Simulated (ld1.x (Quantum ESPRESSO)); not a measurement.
# Pseudopotential generation for oxygen: RRKJ, PBEsol

Task: generate the file, and judge it by its errors in other configurations, its logarithmic derivatives, its ghosts and its cutoff.

Program: ld1.x (Quantum ESPRESSO) 7.5. Reference atom: PBEsol, scalar-relativistic, spherical and spin-unpolarised. All values are calculated.

### 1 The design

The settings as typed:

```json
{"element": "oxygen (O, Z = 8)", "type": "norm-conserving RRKJ (Kleinman–Bylander form)", "frozen core": "[He]", "valence charge": "6", "reference configuration": "2s2 2p4", "partial waves": "2s (bound): rc 0.90 bohr; 3d channel at -0.05 Ry: rc 1.65 bohr; 2p (bound): rc 1.95 bohr", "local potential": "the p channel", "core correction": "a·sin(br)/r model core, default radius (core density twice the valence density)"}
```

### 2 The generation run

O.in reads:

```
 &input
   title='O', zed=8., rel=1, dft='PBESOL', iswitch=3,
   config='[He] 2s2 2p4 3d-2',
   nld=3, rlderiv=2.15, eminld=-4.0, emaxld=5.0, deld=0.02
 /
 &inputp
   pseudotype=2, tm=.false., rho0=0.005, lloc=1,
   nlcc=.true.,
   file_pseudopw='O.UPF', file_wfcaegen='ae.wfc', file_wfcncgen='nc.wfc', file_beta='beta', file_chi='chi'
 /
3
2S  1  0   2.00   0.00  0.90  0.90  0.0
3D  3  2  -2.00  -0.05  1.65  1.65  0.0
2P  2  1   4.00   0.00  1.95  1.95  0.0
 &test
   configts(1)='2s2 2p4'
 /
```

Run with:

```console
$ ld1.x < O.in > O.out
```

Output in O.out (without the banner and most projector matrices):

```text
     Program LD1 v.7.5
     --------------------------- All-electron run ----------------------------

     O
     scalar relativistic calculation

     atomic number is  8.00
     dft =PBESOL   lsd =0 sic =0 latt =0  beta=0.20 tr2=1.0E-14
     Exchange-correlation= PBESOL
                           (   1   4  10   8   0   0   0)
     mesh =1095 r(mesh) =  99.04343 a.u. xmin = -7.00 dx = 0.01250
     1 Ry =  13.60569312 eV, c = 137.03599908

     n l     nl                  e(Ry)          e(Ha)          e(eV)
     1 0     1S 1( 2.00)       -37.6881       -18.8440      -512.7722
     2 0     2S 1( 2.00)        -1.7499        -0.8749       -23.8085
     2 1     2P 1( 4.00)        -0.6596        -0.3298        -8.9741

     final scf error:  7.2E-15 reached in  21 iterations

     Etot =    -149.497955 Ry,     -74.748978 Ha,   -2034.023303 eV

     Ekin =     149.220136 Ry,      74.610068 Ha,    2030.243383 eV
     Encl =    -355.466522 Ry,    -177.733261 Ha,   -4836.368412 eV
     Eh   =      72.766102 Ry,      36.383051 Ha,     990.033250 eV
     Exc  =     -16.017671 Ry,      -8.008836 Ha,    -217.931523 eV

     normalization and overlap integrals

     s(1S/1S) =  1.000000  <r> =   0.1999  <r2> =    0.0540  r(max) =   0.1298
     s(2S/2S) =  1.000000  <r> =   1.1424  <r2> =    1.5888  r(max) =   0.8677
     s(2P/2P) =  1.000000  <r> =   1.2653  <r2> =    2.1329  r(max) =   0.8151

     ------------------------ End of All-electron run ------------------------

     --------------------- Generating NC pseudopotential ---------------------

      Generating local pot.: lloc=1, matching radius rcloc =   1.9500

      Computing core charge for nlcc:

       r > 0.34 : true rho core
       r < 0.34 : rho core = a sin(br)/r    a=  12.55  b=   7.53

      Integrated core pseudo-charge :   0.83

      Wfc   2S  rcut= 0.901  Estimated cut-off energy=       55.12 Ry
      Using 4 Bessel functions for this wfc, rho(0) = 0.005
      This function has    0 nodes for 0 < r <    0.901

      Wfc   3D  rcut= 1.641  Estimated cut-off energy=       81.81 Ry
      This function has    0 nodes for 0 < r <    1.641

     ------------------- End of pseudopotential generation -------------------

     [... the all-electron block is printed once more ...]


     Computing logarithmic derivative in   2.14755
     Computing logarithmic derivative in   2.14755
     Computing the partial wave expansion
     R is outside the sphere for l=    0 j= 0.00
       no projector for channel:   1
     R is outside the sphere for l=    2 j= 0.00

     ---------------------- Testing the pseudopotential ----------------------

     O
     scalar relativistic calculation

     atomic number is  8.00   valence charge is  6.00
     dft =PBESOL   lsd =0 sic =0 latt =0  beta=0.20 tr2=1.0E-14
     mesh =1095 r(mesh) =  99.04343 xmin = -7.00 dx = 0.01250

     n l     nl             e AE (Ry)        e PS (Ry)    De AE-PS (Ry)
     1 0     2S   1( 2.00)       -1.74989       -1.74989       -0.00000
     2 1     2P   1( 4.00)       -0.65958       -0.65958        0.00000

     eps = 3.4E-15  iter = 12

     Etot =    -149.497955 Ry,     -74.748978 Ha,   -2034.023303 eV
     Etotps =   -32.764857 Ry,     -16.382428 Ha,    -445.788586 eV

     Ekin =      19.458528 Ry,       9.729264 Ha,     264.746761 eV
     Encl =     -73.647183 Ry,     -36.823592 Ha,   -1002.020972 eV
     Ehrt =      26.527365 Ry,      13.263682 Ha,     360.923187 eV
     Ecxc =      -8.388256 Ry,      -4.194128 Ha,    -114.128043 eV
     (Ecc =      -1.942544 Ry,      -0.971272 Ha,     -26.429655 eV)
     Epseu=       3.284690 Ry,       1.642345 Ha,      44.690481 eV

     ---------------------- End of pseudopotential test ----------------------
```

It took 1.3 s on 1 thread of Neoverse-V1, shared host. This counts the later configuration tests of the new file too.

Partial waves on a coarse radial grid (AE all-electron, PS pseudo):

```csv
r (bohr),2p AE,2p PS
0.098,0.0998,0.0305
0.195,0.2805,0.1164
0.292,0.4577,0.2459
0.390,0.6043,0.4028
0.488,0.7128,0.5642
0.585,0.7848,0.7078
0.682,0.8263,0.8196
0.780,0.8437,0.8915
0.878,0.8423,0.9213
0.975,0.8273,0.9151
1.072,0.8030,0.8831
1.170,0.7720,0.8351
1.268,0.7369,0.7804
1.365,0.6998,0.7261
1.463,0.6614,0.6747
1.560,0.6232,0.6287
1.658,0.5852,0.5868
1.755,0.5486,0.5488
1.852,0.5132,0.5132
1.950,0.4790,0.4790
2.047,0.4468,0.4468
2.145,0.4160,0.4160
2.242,0.3871,0.3871
2.340,0.3597,0.3597
2.438,0.3341,0.3341
2.535,0.3102,0.3102
```

### 3 Transferability test

O.test.in reads:

```
 &input
   title='O', zed=8., rel=1, dft='PBESOL', iswitch=2,
   config='[He] 2s2 2p4 3d-2'
 /
 &test
   file_pseudo='O.UPF', nconf=8,
   configts(1)='2s2 2p4',
   configts(2)='2s2 2p3',
   configts(3)='2s2 2p2',
   configts(4)='2s2 2p1',
   configts(5)='2s0 2p6',
   configts(6)='2s1 2p4',
   configts(7)='2s2 2p0',
   configts(8)='2s2 2p3.5'
 /
```

Run with:

```console
$ ld1.x < O.test.in > O.test.out
```

O.test.out, the pseudopotential blocks, each with the warnings that came before it:

```text
     ---------------------- Testing the pseudopotential ----------------------

     O
     scalar relativistic calculation

     atomic number is  8.00   valence charge is  6.00
     dft =PBESOL   lsd =0 sic =0 latt =0  beta=0.20 tr2=1.0E-14
     mesh =1095 r(mesh) =  99.04343 xmin = -7.00 dx = 0.01250

     n l     nl             e AE (Ry)        e PS (Ry)    De AE-PS (Ry)
     1 0     2S   1( 2.00)       -1.74989       -1.74989       -0.00000
     2 1     2P   1( 4.00)       -0.65958       -0.65958        0.00000

     eps = 2.9E-16  iter = 14

     Etot =    -149.497955 Ry,     -74.748978 Ha,   -2034.023303 eV
     Etotps =   -32.764857 Ry,     -16.382429 Ha,    -445.788592 eV

     Ekin =      19.458528 Ry,       9.729264 Ha,     264.746756 eV
     Encl =     -73.647183 Ry,     -36.823592 Ha,   -1002.020973 eV
     Ehrt =      26.527365 Ry,      13.263682 Ha,     360.923187 eV
     Ecxc =      -8.388256 Ry,      -4.194128 Ha,    -114.128043 eV
     (Ecc =      -1.942544 Ry,      -0.971272 Ha,     -26.429655 eV)
     Epseu=       3.284690 Ry,       1.642345 Ha,      44.690480 eV

     ---------------------- End of pseudopotential test ----------------------

     ---------------------- Testing the pseudopotential ----------------------

     O
     [...]
     n l     nl             e AE (Ry)        e PS (Ry)    De AE-PS (Ry)
     1 0     2S   1( 2.00)       -2.90197       -2.91099        0.00901  !
     2 1     2P   1( 3.00)       -1.79058       -1.78514       -0.00545  !

     eps = 4.8E-15  iter = 12

     Etot =    -148.295550 Ry,     -74.147775 Ha,   -2017.663744 eV
     Etotps =   -31.563068 Ry,     -15.781534 Ha,    -429.437411 eV
     dEtot_ae =       1.202405 Ry
     dEtot_ps =       1.201790 Ry,   Delta E=       0.000616 Ry

     [...]
     ---------------------- End of pseudopotential test ----------------------

     ---------------------- Testing the pseudopotential ----------------------

     O
     [...]
     n l     nl             e AE (Ry)        e PS (Ry)    De AE-PS (Ry)
     1 0     2S   1( 2.00)       -4.27257       -4.26851       -0.00406
     2 1     2P   1( 2.00)       -3.16857       -3.11676       -0.05181  !

     eps = 6.9E-15  iter = 11

     Etot =    -145.834981 Ry,     -72.917491 Ha,   -1984.186004 eV
     Etotps =   -29.126336 Ry,     -14.563168 Ha,    -396.283984 eV
     dEtot_ae =       3.662974 Ry
     dEtot_ps =       3.638522 Ry,   Delta E=       0.024452 Ry

     [...]
     ---------------------- End of pseudopotential test ----------------------

     Warning: n=1, l=0 expected 0 nodes, found 1
     ---------------------- Testing the pseudopotential ----------------------

     O
     [...]
     n l     nl             e AE (Ry)        e PS (Ry)    De AE-PS (Ry)
     1 0     2S   1( 2.00)       -5.82339       -5.76399       -0.05941  !
     2 1     2P   1( 1.00)       -4.75965       -4.59275       -0.16691  !

     eps = 8.9E-16  iter =  9

     Etot =    -141.887600 Ry,     -70.943800 Ha,   -1930.479141 eV
     Etotps =   -25.281534 Ry,     -12.640767 Ha,    -343.972793 eV
     dEtot_ae =       7.610356 Ry
     dEtot_ps =       7.483323 Ry,   Delta E=       0.127032 Ry

     [...]
     ---------------------- End of pseudopotential test ----------------------

     ---------------------- Testing the pseudopotential ----------------------

     O
     [...]
     n l     nl             e AE (Ry)        e PS (Ry)    De AE-PS (Ry)
     1 0     2S   1( 0.00)       -1.81612       -1.83109        0.01498  !
     2 1     2P   1( 6.00)       -0.72008       -0.73401        0.01393  !

     eps = 1.3E-15  iter = 12

     Etot =    -147.311516 Ry,     -73.655758 Ha,   -2004.275278 eV
     Etotps =   -30.577217 Ry,     -15.288608 Ha,    -416.024230 eV
     dEtot_ae =       2.186440 Ry
     dEtot_ps =       2.187640 Ry,   Delta E=      -0.001201 Ry

     [...]
     ---------------------- End of pseudopotential test ----------------------

     ---------------------- Testing the pseudopotential ----------------------

     O
     [...]
     n l     nl             e AE (Ry)        e PS (Ry)    De AE-PS (Ry)
     1 0     2S   1( 1.00)       -2.91279       -2.94220        0.02941  !
     2 1     2P   1( 4.00)       -1.79903       -1.81490        0.01587  !

     eps = 4.2E-15  iter = 11

     Etot =    -147.182954 Ry,     -73.591477 Ha,   -2002.526110 eV
     Etotps =   -30.436483 Ry,     -15.218241 Ha,    -414.109445 eV
     dEtot_ae =       2.315001 Ry
     dEtot_ps =       2.328374 Ry,   Delta E=      -0.013373 Ry

     [...]
     ---------------------- End of pseudopotential test ----------------------

     ---------------------- Testing the pseudopotential ----------------------

     O
     [...]
     n l     nl             e AE (Ry)        e PS (Ry)    De AE-PS (Ry)
     1 0     2S   1( 2.00)       -7.52500       -7.35327       -0.17174  !
     2 1     2P   1( 0.00)       -6.53515       -6.16437       -0.37078  !

     eps = 3.6E-15  iter =  9

     Etot =    -136.254310 Ry,     -68.127155 Ha,   -1853.834330 eV
     Etotps =   -19.908800 Ry,      -9.954400 Ha,    -270.873019 eV
     dEtot_ae =      13.243645 Ry
     dEtot_ps =      12.856057 Ry,   Delta E=       0.387588 Ry

     [...]
     ---------------------- End of pseudopotential test ----------------------

     ---------------------- Testing the pseudopotential ----------------------

     O
     [...]
     n l     nl             e AE (Ry)        e PS (Ry)    De AE-PS (Ry)
     1 0     2S   1( 2.00)       -2.29511       -2.30086        0.00575  !
     2 1     2P   1( 3.50)       -1.19118       -1.19153        0.00035

     eps = 8.1E-17  iter = 14

     Etot =    -149.038299 Ry,     -74.519149 Ha,   -2027.769359 eV
     Etotps =   -32.304922 Ry,     -16.152461 Ha,    -439.530856 eV
     dEtot_ae =       0.459656 Ry
     dEtot_ps =       0.459935 Ry,   Delta E=      -0.000279 Ry

     [...]
     ---------------------- End of pseudopotential test ----------------------
```

The tests as a table, with energies relative to 2s2 2p4. A star marks tests that logged a warning. The frozen-core shift comes from a second all-electron run, not shown, with the core orbitals held at their reference shape; it is that run's ΔE less the relaxed one.

| valence configuration | charge | ΔE all-electron (eV) | error AE − PS (meV) | frozen-core shift (meV) |
| --- | --- | --- | --- | --- |
| 2s2 2p3 | +1 | 16.360 | +8.4 | +0.1 |
| 2s2 2p2 | +2 | 49.837 | +333 | +1.4 |
| 2s2 2p1 * | +3 | 103.544 | +1728 | +7.6 |
| 2s0 2p6 | 0 | 29.748 | -16 | +1.6 |
| 2s1 2p4 | +1 | 31.497 | -182 | +0.6 |
| 2s2 2p0 | +4 | 180.189 | +5273 | +28 |
| 2s2 2p3.5 | +0.5 | 6.254 | -3.8 | 0.0 |

### 4 Scattering by logarithmic derivatives

Taken from the files of the generation run. The phase is arctan(r·u′/u) with u = r·R, unwrapped, with energies in Ry. A pole is an energy at which the radial function vanishes at the test radius. The pseudo phase is shifted by a multiple of π to meet the all-electron one at the reference energy. Levels narrower than the energy grid can be missing from the poles. The last column is the largest difference on the grid between −1 and +1 Ry.

```tsv
channel	radius (bohr)	reference (Ry)	poles AE	poles PS	window around the reference with phases within 0.05 rad (Ry)	largest difference near zero (rad)
s	2.15	-1.75	-1.42	-1.41	below 0.7	0.054
p	2.15	-0.66	-0.24	-0.23	below 0.9	0.042
d	2.15	-0.05	4.77	4.45	the whole range	0.001
```

Phases (rad) along the scan:

```csv
E (Ry),s AE,s PS,p AE,p PS
-4.00,1.300,1.303,1.329,1.332
-3.52,1.268,1.272,1.311,1.314
-3.04,1.214,1.220,1.287,1.291
-2.56,1.096,1.105,1.253,1.259
-2.08,0.469,0.487,1.200,1.208
-1.60,-1.429,-1.428,1.098,1.109
-1.12,-1.684,-1.677,0.757,0.776
-0.64,-1.782,-1.770,-1.063,-1.063
-0.16,-1.857,-1.838,-1.614,-1.602
0.32,-1.938,-1.907,-1.768,-1.745
0.80,-2.049,-1.995,-1.878,-1.836
1.28,-2.231,-2.126,-2.004,-1.926
1.76,-2.580,-2.354,-2.203,-2.042
2.24,-3.231,-2.798,-2.603,-2.225
2.72,-3.878,-3.490,-3.360,-2.564
3.20,-4.222,-4.017,-4.002,-3.179
3.68,-4.398,-4.287,-4.303,-3.813
4.16,-4.501,-4.434,-4.455,-4.171
4.64,-4.569,-4.525,-4.546,-4.357
```

### 5 Plane-wave convergence, by spherical Bessel functions

A separate test, outside the generator: the pseudo-atom's Hamiltonian at the reference potential is diagonalised in spherical Bessel functions j_l(qr) that vanish at 20 bohr, with q² up to the cutoff.

All-electron valence levels (Ry): 2s -1.7499, 2p -0.6596. The lowest levels of each channel (Ry) by cutoff; the last column sums, over occupied levels, occupation times the distance from the level at 400 Ry. A positive value at high cutoff is not a bound level.

```csv
cutoff (Ry),s #1,d #1,p #1,f #1,Σ f·Δε (mRy)
8,-1.3904,0.0794,-0.0471,0.1207,3169.1
21,-1.4259,0.0794,-0.5248,0.1207,1187.4
40,-1.5690,0.0794,-0.6583,0.1207,367.2
70,-1.7011,0.0794,-0.6595,0.1207,98.1
110,-1.7437,0.0794,-0.6596,0.1207,12.5
120,-1.7466,0.0794,-0.6596,0.1207,6.7
160,-1.7498,0.0794,-0.6596,0.1207,0.3
200,-1.7499,0.0794,-0.6596,0.1207,0.0
400,-1.7499,0.0794,-0.6596,0.1207,0.0
```

The sum stays within 10 mRy from 120 Ry and within 1 mRy from 160 Ry. The sum leaves out empty levels, which can need more. Ghost test: no level below the all-electron spectrum of its channel (s, d, p, f tested).

### 6 What came out

```
                                                quantity                   value
               cutoffs for 10 and 1 mRy, occupied levels       120 Ry and 160 Ry
                                            bound ghosts              none found
                            largest test error (AE − PS)  +5273 meV, for 2s2 2p0
largest phase difference near zero energy, channels read               0.054 rad
```

What this shows: By total energies transferability is poor: the largest error is 5273 meV on 180.2 eV, for 2s2 2p0. That test lies far up in energy; among those under 40 eV, nearer to bonding, the largest error is 182 meV. Freezing the core alone would shift it much less, so the error comes from the pseudisation. It counts as hard, with 120 Ry needed at the looser tolerance. The slowest occupied level is 2s: taken alone it needs 140 Ry to come within 1 mRy, against 45 Ry for 2p. It is free of bound ghosts as far as tested. Near zero energy the largest phase difference among the channels read is 0.05 rad, in the s channel.
